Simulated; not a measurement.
# Zr2TiC3: a closer look at a trial structure

This session takes a relaxed cell of Zr2TiC3 and sets out to see whether it has a gap, which orbitals make up the states near it and how charge is shared, tighten the relaxation, compute its phonons and get its elastic tensor.

Program: an electronic-structure code. Level of theory: DFT PBE, scalar-relativistic, plane waves, PAW. These are calculated values, not measurements.

1 further run of the same task is left out (it didn't finish).

### Step 1. Starting point

Symmetry: I4/mmm, No. 139, tetragonal system. Conventional cell: a = 3.262 Å, b = 3.262 Å, c = 13.752 Å, α = 90.00°, β = 90.00°, γ = 90.00°. Around Zr (site symmetry 4mm) lie 6 C at 2.25 to 2.41 Å. Around Ti (site symmetry 4/mmm) lie 6 C at 2.22 to 2.31 Å. C (site symmetry 4mm) is surrounded by 1 Ti at 2.22 Å and 5 Zr at 2.31 to 2.41 Å. C (site symmetry 4/mmm) has 2 Zr at 2.25 Å and 4 Ti at 2.31 Å as nearest neighbours.

Structure file:

```cif
data_structure
_symmetry_space_group_name_H-M 'I4/mmm'
_symmetry_Int_Tables_number 139
_cell_length_a 3.2617
_cell_length_b 3.2617
_cell_length_c 13.7516
_cell_angle_alpha 90.000
_cell_angle_beta 90.000
_cell_angle_gamma 90.000
_cell_volume 146.30
loop_
_atom_site_label
_atom_site_type_symbol
_atom_site_symmetry_multiplicity
_atom_site_Wyckoff_symbol
_atom_site_fract_x
_atom_site_fract_y
_atom_site_fract_z
_atom_site_occupancy
Zr1 Zr 4 e 0.50000 0.50000 0.33654 1
Ti1 Ti 2 b 0.50000 0.50000 0.00000 1
C1 C 4 e 0.50000 0.50000 0.16124 1
C2 C 2 a 0.00000 0.00000 0.00000 1
```

It is the end of an earlier relaxation with the same method, from a generated guess; it is a trial structure. At a tolerance of 0.05 Å it has space group I4/mmm (No. 139); it has 12.19 Å³/atom, an uncorrected energy of -0.78 eV/atom over the elements.

### Step 2. Static run: bands, density of states and charges

input.yaml reads:

```yaml
crystal:
  lattice:
    - [-1.6308648261, 1.6308648261, 6.8758153548]
    - [1.6308648261, -1.6308648261, 6.8758153548]
    - [1.6308648261, 1.6308648261, -6.8758153548]
  atoms:
    - { symbol: Zr, position: [0.8365371315, 0.8365371315, 0.0] }
    - { symbol: Zr, position: [0.1634628685, 0.1634628685, 0.0] }
    - { symbol: Ti, position: [0.5, 0.5, 0.0] }
    - { symbol: C, position: [0.66123957, 0.66123957, 0.0] }
    - { symbol: C, position: [0.33876043, 0.33876043, 0.0] }
    - { symbol: C, position: [0.0, 0.0, 0.0] }
basis:
  ecutwfc: 420
kpoints:
  mp_grid: { grid: [16, 16, 16] }
  band_path:
    path:
      - [[0.0, 0.0, 0.0], [0.0, 0.0, 0.5], [0.25, 0.25, 0.25], [0.0, 0.5, 0.0], [0.0, 0.0, 0.0], [0.5, 0.5, -0.5], [0.2640646, 0.7359354, -0.2640646]]
      - [[-0.2640646, 0.2640646, 0.2640646], [0.0, 0.0, 0.0]]
      - [[0.0, 0.0, 0.5], [-0.02812921, 0.02812921, 0.5]]
      - [[0.5, 0.5, -0.02812921], [0.5, 0.5, -0.5]]
    npoints: 14
hamiltonian:
  xc: pbe
scf:
  occupations: { method: gaussian, width: 0.1 }
  n_extra_bands: 15
output:
  forces: true
  stress: true
  eigenvalues: true
  populations: true
  dos: { projected: true, de: 0.02, nscf_kmesh: { grid: [20, 20, 20] } }
  bader: true
  write_density: true
  write_potential: true
  elf: true
  volumetric_format: npy
```

The run is started by

```sh
dft run input.yaml --threads 1 --pin off --max-ram 2560MiB --backend cpu --events-out ev --progress --plain --runs-dir out
```

Log:

```text
Warning: RAYON_NUM_THREADS=1 ignored (pool sized by the plan → 1); use --threads N
basis.fft_grid_basis auto: the FFT boxes are laid along the combinations [[1, -1, 0], [0, 1, 0], [1, 0, 1]] of the cell's own vectors, 4.613, 7.252 and 3.262 Å long. The dense box has 32×50×24 points. Along the cell's own vectors, as sized, it would have 50×50×50, 3.26 times as many. Of the 16 symmetry operations that the crystal satisfies within crystal.symmetry.tolerance (time reversal apart; of a slab, those that keep its plane) the dense box along the cell's own vectors carries 16, and the one as laid loses 14 of those. basis.fft_grid_basis: typed keeps the cell's own vectors: state it where this run's energies or levels are differenced outside the engine with another run's, or held beside a run that keeps those vectors. Those combinations have planes normal to reciprocal vector 3, as the cell's own vectors have. Each planar average written beside output.write_density, output.write_potential has a row for each plane of the box: 24. The volumetric files lie along those combinations, not along the cell's own vectors: a cube or XSF file states them, and fields.json those of NumPy files.
scf.n_extra_bands = 15 over 24 filled bands (N_el = 48.0): the run solves 39 bands
Engine: dft, x86_64-unknown-linux-gnu
Pseudopotentials: kind: paw
Pseudopotential: Zr, paw, valence charge 12, recommended cutoff 420 eV (normal), Zr.paw
Pseudopotential: Ti, paw, valence charge 12, recommended cutoff 420 eV (normal), Ti.paw
Pseudopotential: C, paw, valence charge 4, recommended cutoff 420 eV (normal), C.paw
Functional definition: PBE
  parameter kappa = 0.804
  parameter beta = 0.06672455060314922
  exchange = pbe_x(kappa = kappa, mu = beta*pi^2/3)
  correlation = pbe_c(beta = beta)
Crystal: 6 atoms, lattice volume = 73.151 Å³
Basis set: ecut = 420 eV, 1475 PW (Γ), FFT grids on a1−a2, a2, a1+a3, exchange–correlation on 64×100×48 points (8 copies of the dense FFT grid, shifted against one another)
Bands: 39, of which v1, the nominal top of the filled ones, is band 24 counted from 1 (23 counted from 0)
Symmetry: 16 space group operations
Space group: I4/mmm (ITA 139), of the structure as read, at distance tolerance 4.2e-5 Å
k-points: 349 of 4096
Non-local potential: Zr, projectors of the file, l = 0: 3, l = 1: 2, l = 2: 2, l = 3: 2
Non-local potential: Ti, projectors of the file, l = 0: 3, l = 1: 2, l = 2: 3, l = 3: 1
Non-local potential: C, projectors of the file, l = 0: 2, l = 1: 2, l = 2: 1
PAW form: soft (Blöchl's): semilocal exchange-correlation on the pseudo side does not see the compensation charge
PAW one-centre angular grid: Zr, 590 points (default); XC on 64 Gauss nodes
PAW one-centre angular grid: Ti, 590 points (default); XC on 64 Gauss nodes
PAW one-centre angular grid: C, 110 points (default); XC on 64 Gauss nodes
Initial density: superposition of atomic densities (neutral atoms: chi_scale 0, normalization atom), corrected by the library's trained network
Initial wavefunctions: pseudopotential atomic-orbital guess
Functional: x = pbe(κ = 0.804, μ = 0.2195149727645171), c = pbe(β = 0.06672455060314922)
SCF iter   1: F=—  HF=-11624.853623 eV  |F-HF|=—  |Δ(HF+E_count)|=         —  Δρ=5.33e-3  dr2=7.63e-2  ethr=1.77e-3  ⟨swp⟩=5.1  Hψ=48927  notcnv=0  defer=375
preconditioner: auto → Kerker (q_TF=auto, 2.543 Å⁻¹)  [metal: Δε(μ)=0.003 eV  Ē_g=8.962 eV  σ=0.100 eV  W_gap=0.02  n_scr=20 (ndim 8)  ℏωp=21.3 eV  f_vac=0.000  D(μ)=0.89/eV (n_scr^D=2)]
SCF iter   2: F=—  HF=-11624.848419 eV  |F-HF|=—  |Δ(HF+E_count)|=   5.20e-3  Δρ=3.12e-3  dr2=3.21e-2  ethr=1.59e-4  ⟨swp⟩=1.0  Hψ=16403  notcnv=0  defer=611
SCF iter   3: F=—  HF=-11624.844861 eV  |F-HF|=—  |Δ(HF+E_count)|=   3.56e-3  Δρ=4.77e-4  dr2=9.23e-4  ethr=6.68e-5  ⟨swp⟩=1.6  Hψ=11404  notcnv=0  defer=611
SCF iter   4: F=—  HF=-11624.844714 eV  |F-HF|=—  |Δ(HF+E_count)|=   1.47e-4  Δρ=1.57e-4  dr2=3.22e-5  ethr=1.92e-6  ⟨swp⟩=1.9  Hψ=12200  notcnv=0  defer=611
SCF iter   5: F=—  HF=-11624.844704 eV  |F-HF|=—  |Δ(HF+E_count)|=   9.42e-6  Δρ=3.39e-5  dr2=1.26e-6  ethr=6.71e-8  ⟨swp⟩=2.2  Hψ=15218  notcnv=0  defer=614
SCF iter   6: F=-11624.844704 eV  HF=-11624.844704 eV  |F-HF|=5.11e-9  |Δ(HF+E_count)|=   7.55e-8  Δρ=8.59e-6  dr2=5.26e-8  ethr=2.08e-10  ⟨swp⟩=12.9  Hψ=88703  notcnv=0
SCF 1 converged in 6 iterations: F = -11624.844704 eV  dr2 = 5.26e-8
NSCF: frozen V_eff on 130 k-points
NSCF: frozen V_eff on 641 k-points
SCF converged after 6 iterations
Free energy (F): -11624.844704 eV
Harris-Foulkes:  -11624.844704 eV  (|F-HF|=5.11e-9)
Internal energy: -11624.840309 eV  (E = F + TS)
E sigma→0 (E₀):  -11624.842507 eV
Entropy (-TS):   -0.004395 eV (-0.733 meV/atom)
Fermi energy:    14.591054 eV
--- Per-component energies (eV) ---
  E_band       = -218.511112
  E_kinetic    = 1206.063781
  E_local      = -2020.135951  (includes V_loc(G=0)·N_el)
  E_nonlocal   = 241.078007
  E_hartree    = 694.516625
  E_xc         = -569.831889
  E_vxc        = -689.023861  (∫ρ·V_xc dr)
  E_paw        = -7248.937324  (= ΣΔE_a)
  E_vpaw       = -345.525630  (= ΣTr[D̂ρ^β])
  E_aug_tail   = 0.000187  (compensation charges beyond the density's cutoff)
  E_ewald      = -3927.593745
  E_smearing   = -0.004395  (= −TS)
  E_closure    = -0.000000  (closes the sum)
  Σ components = -11624.844704   (vs F -11624.844704, Δ=0.00e0)
--- Forces (eV/Å), atoms counted from 1 ---
  atom   1  Zr     0.00000000    -0.00000000    -0.00492641
  atom   2  Zr     0.00000000     0.00000000     0.00492641
  atom   3  Ti    -0.00000000     0.00000000     0.00000000
  atom   4  C      0.00000000     0.00000000     0.00056949
  atom   5  C      0.00000000     0.00000000    -0.00056949
  atom   6  C     -0.00000000     0.00000000     0.00000000
  max |Σ_I F_I| component: 1.63e-18 eV/Å
--- Stress (GPa, compression-positive) ---
       -0.010289       0.000000       0.000000
        0.000000      -0.010289      -0.000000
        0.000000      -0.000000       0.046361
  P = ⅓ Tr σ = 0.0086 GPa (0.086 kbar)
--- Band table (eV; the first three rows and the last of 349) ---
  k-point 0: bands = ["-42.3047", "-33.3156", "-33.2449", "-18.5107", "-18.5059", "-18.5059", "-11.6965", "-11.2792", "-11.2654", "-11.2654", "-11.1250", "-11.1250", "3.0310", "4.3888", "4.8280", "11.1412", "11.2714", "13.3346", "13.5039", "14.1045", "14.1045", "14.3382", "14.3382", "15.5232", "15.5613", "15.5613", "15.6907", "15.6978", "15.6978", "16.2210", "16.7428", "18.1450", "18.6106", "18.6106", "18.7624", "20.4665", "20.4665", "21.0745", "22.5057"]
  k-point 1: bands = ["-42.3039", "-33.3110", "-33.2429", "-18.5106", "-18.5101", "-18.5098", "-11.6889", "-11.3327", "-11.2846", "-11.2289", "-11.1497", "-11.1406", "3.1474", "4.4991", "4.9090", "11.1105", "11.1875", "13.0478", "13.0478", "13.7183", "13.8628", "14.5699", "14.6724", "14.7549", "15.0050", "15.0128", "15.4930", "16.2982", "16.3643", "16.5459", "17.2563", "18.4592", "18.5729", "18.7876", "19.4483", "20.4300", "20.4571", "21.2515", "22.7756"]
  k-point 2: bands = ["-42.3017", "-33.2978", "-33.2372", "-18.5239", "-18.5221", "-18.5071", "-11.6693", "-11.4006", "-11.3390", "-11.2154", "-11.2076", "-11.1850", "3.4669", "4.7935", "5.1275", "10.9479", "11.0120", "12.5161", "12.6768", "12.9084", "12.9873", "13.2023", "14.5707", "14.5720", "14.9167", "15.5088", "15.8967", "16.7051", "16.9193", "17.2221", "18.0738", "18.4991", "18.6470", "19.6756", "20.3112", "20.3294", "20.4153", "21.7416", "23.3616"]
  k-point 348: bands = ["-42.3047", "-33.3158", "-33.2447", "-18.5107", "-18.5059", "-18.5059", "-11.6696", "-11.3096", "-11.2651", "-11.2651", "-11.1253", "-11.1253", "3.7519", "3.7604", "4.5139", "12.1625", "12.3532", "12.3769", "12.8996", "14.2254", "14.2254", "14.2350", "14.2350", "14.6513", "14.7283", "14.7442", "14.7442", "16.2415", "17.1865", "17.1865", "18.0168", "18.3868", "18.3868", "18.6968", "18.8789", "19.7101", "19.7101", "20.9530", "22.0751"]
--- Löwdin populations: 6 sites ---
  site symbol       q [e]
     0     Zr     11.2787
     1     Zr     11.2787
     2     Ti     11.0673
     3      C      4.7326
     4      C      4.7326
     5      C      4.7727
  spilling = 0.002862 (of n_electrons = 48.000000)
--- Bader charges: 6 sites ---
  site symbol  charge [e]  shift [e]
     0     Zr      1.8876     0.0012
     1     Zr      1.8876     0.0012
     2     Ti      1.6956     0.0007
     3      C     -1.8471     0.0012
     4      C     -1.8471     0.0012
     5      C     -1.7766     0.0007
  estimated error of the sums over rays = 4.7e-4 e
```

Wall time 1.8 min (1 thread of Intel Xeon 6975P-C (Granite Rapids), shared host); peak memory 1.3 GiB.

Site by site:

| atom | Löwdin electrons | Bader charge (e) | Bader volume (Å³) |
| --- | --- | --- | --- |
| Zr1 | 11.28 | +1.89 | 11.5 |
| Zr2 | 11.28 | +1.89 | 11.5 |
| Ti3 | 11.07 | +1.70 | 8.9 |
| C4 | 4.73 | -1.85 | 13.6 |
| C5 | 4.73 | -1.85 | 13.6 |
| C6 | 4.77 | -1.78 | 14.0 |

bands.tsv at the labelled points (eV, zero at the Fermi level; the bands nearest the Fermi level):

| point | band 21 | band 22 | band 23 | band 24 | band 25 | band 26 | band 27 | band 28 |
| --- | --- | --- | --- | --- | --- | --- | --- | --- |
| Γ | -0.49 | -0.25 | -0.25 | 0.93 | 0.97 | 0.97 | 1.10 | 1.11 |
| X | -2.06 | -1.94 | -1.65 | 0.01 | 0.11 | 1.69 | 2.02 | 2.75 |
| P | -1.85 | -1.85 | -0.94 | -0.75 | 0.68 | 0.68 | 2.75 | 2.95 |
| N | -2.79 | -2.74 | -2.39 | -2.08 | 2.07 | 2.42 | 2.76 | 3.69 |
| Γ | -0.49 | -0.25 | -0.25 | 0.93 | 0.97 | 0.97 | 1.10 | 1.11 |
| M | -0.37 | -0.36 | -0.36 | 0.06 | 0.14 | 0.15 | 0.15 | 1.65 |
| S | -2.81 | -2.54 | -2.37 | -2.21 | 2.09 | 2.46 | 2.78 | 3.83 |
| S0 | -2.81 | -2.54 | -2.37 | -2.21 | 2.09 | 2.46 | 2.78 | 3.83 |
| Γ | -0.49 | -0.25 | -0.25 | 0.93 | 0.97 | 0.97 | 1.10 | 1.11 |
| X | -2.06 | -1.94 | -1.65 | 0.01 | 0.11 | 1.69 | 2.02 | 2.75 |
| R | -1.96 | -1.95 | -1.68 | -0.01 | 0.09 | 1.69 | 2.01 | 2.77 |
| G | -1.96 | -1.95 | -1.68 | -0.01 | 0.09 | 1.69 | 2.01 | 2.77 |
| M | -0.37 | -0.36 | -0.36 | 0.06 | 0.14 | 0.15 | 0.15 | 1.65 |

States per cell in windows of 1 eV, from dos.tsv and pdos.tsv (zero at the Fermi level):

```
from  to  total  Zr 4d  Ti 3d  C 2p
  -8  -7   0.00   0.00   0.00  0.00
  -7  -6   0.00   0.00   0.00  0.00
  -6  -5   0.19   0.06   0.01  0.09
  -5  -4   1.78   0.49   0.14  0.87
  -4  -3   3.06   0.72   0.24  1.72
  -3  -2   7.75   2.12   1.11  4.16
  -2  -1   3.92   1.13   0.71  1.95
  -1   0   1.30   0.29   0.19  0.78
   0   1   1.29   0.36   0.35  0.52
   1   2   2.69   0.75   1.34  0.51
   2   3   4.40   1.03   2.53  0.66
   3   4   3.99   1.86   1.26  0.67
   4   5   4.97   2.80   0.92  0.93
   5   6   4.77   2.91   0.51  1.06
```

A further 30 or so states lie below the table's range.

The maps below are laid out on this run's own conventional cell (a, b, c = 3.262, 3.262, 13.752 Å).

Density in a lattice plane of the grid's cell (edges 3.26 and 13.75 Å, at 0.000 of the third edge), which holds Zr and Ti and C.

Ten even steps from ' ' (0.12 e/Å³) to '@' (10.10 e/Å³):
```
            
..          
----      --
--..      ..
            
..          
....      ..
            
::          
@@==      ==
::          
            
....      ..
..          
            
--..      ..
----      --
..          
            
....      ..
```
Columns run along the first of these edges and rows up along the second, over one cell in 6 and 20 even steps from the bottom left corner. Atoms in the plane (fractional): Zr at (0.00, 0.84), Zr at (0.00, 0.16), Ti at (0.00, 0.50), C at (0.00, 0.66), C at (0.00, 0.34), C at (0.00, 0.00).

ELF in the same plane.

Ten even steps from '0' (0.00) to '9' (0.79):
```
995259
631213
292229
991219
222222
897269
197279
884248
731213
071217
731213
884248
197279
896279
222222
991219
292229
631213
995259
087278
```
Columns run along the first of these edges and rows up along the second, over one cell in 6 and 20 even steps from the bottom left corner. Atoms in the plane (fractional): Zr at (0.00, 0.84), Zr at (0.00, 0.16), Ti at (0.00, 0.50), C at (0.00, 0.66), C at (0.00, 0.34), C at (0.00, 0.00).

Both are smooth fields of the valence electrons: close to the nuclei they are not physical.

Outside the cores ELF peaks at 0.81 in the shell around C, 0.7 Å from C; 0.80 beside C, off the lines to its neighbours, 0.8 Å from C.

### Step 3. A run with other settings

input.yaml reads:

```yaml
crystal:
  lattice:
    - [-1.6308648261, 1.6308648261, 6.8758153548]
    - [1.6308648261, -1.6308648261, 6.8758153548]
    - [1.6308648261, 1.6308648261, -6.8758153548]
  atoms:
    - { symbol: Zr, position: [0.8365371315, 0.8365371315, 0.0] }
    - { symbol: Zr, position: [0.1634628685, 0.1634628685, 0.0] }
    - { symbol: Ti, position: [0.5, 0.5, 0.0] }
    - { symbol: C, position: [0.66123957, 0.66123957, 0.0] }
    - { symbol: C, position: [0.33876043, 0.33876043, 0.0] }
    - { symbol: C, position: [0.0, 0.0, 0.0] }
basis:
  ecutwfc: 420
kpoints:
  Mp_grid: { grid: [16, 16, 16] }
hamiltonian:
  xc: pbe
scf:
  occupations: { method: gaussian, width: 0.1 }
  max_iter: 50
output:
  forces: true
  eigenvalues: true
  stress: true
```

The run is started by

```sh
dft run input.yaml --threads 1 --pin off --max-ram 2560MiB --backend cpu --events-out ev --progress --plain --runs-dir out
```

Log:

```text
Error: YAML parse error: error: line 16 column 3: unknown field `Mp_grid`, expected one of mp_grid, list, band_path, initial_grid, further_shifts
  --> <input>:16:3
   |
14 |   ecutwfc: 420
15 | kpoints:
16 |   Mp_grid: { grid: [16, 16, 16] }
   |   ^ unknown field `Mp_grid`, expected one of mp_grid, list, band_path, initial_grid, further_shifts
17 | hamiltonian:
18 |   xc: pbe
   |
```

Run time: 0.02 s. Hardware: 1 thread of Intel Xeon 6975P-C (Granite Rapids), shared host; peak memory 0.025 GiB.

### Step 4. Diagnosis

Nothing was computed: the input was turned down at the start. The line that matters: «line 16 column 3: unknown field `Mp_grid`, expected one of mp_grid, list, band_path, initial_grid, further_shifts»

In the input, kpoints.Mp_grid.grid is [16, 16, 16]; kpoints.mp_grid.grid is missing. The parser met a name that isn't among its keywords: a slip in spelling.

Remedy: spell the key as the program lists it.

(Part 1 of 3 ends here.)
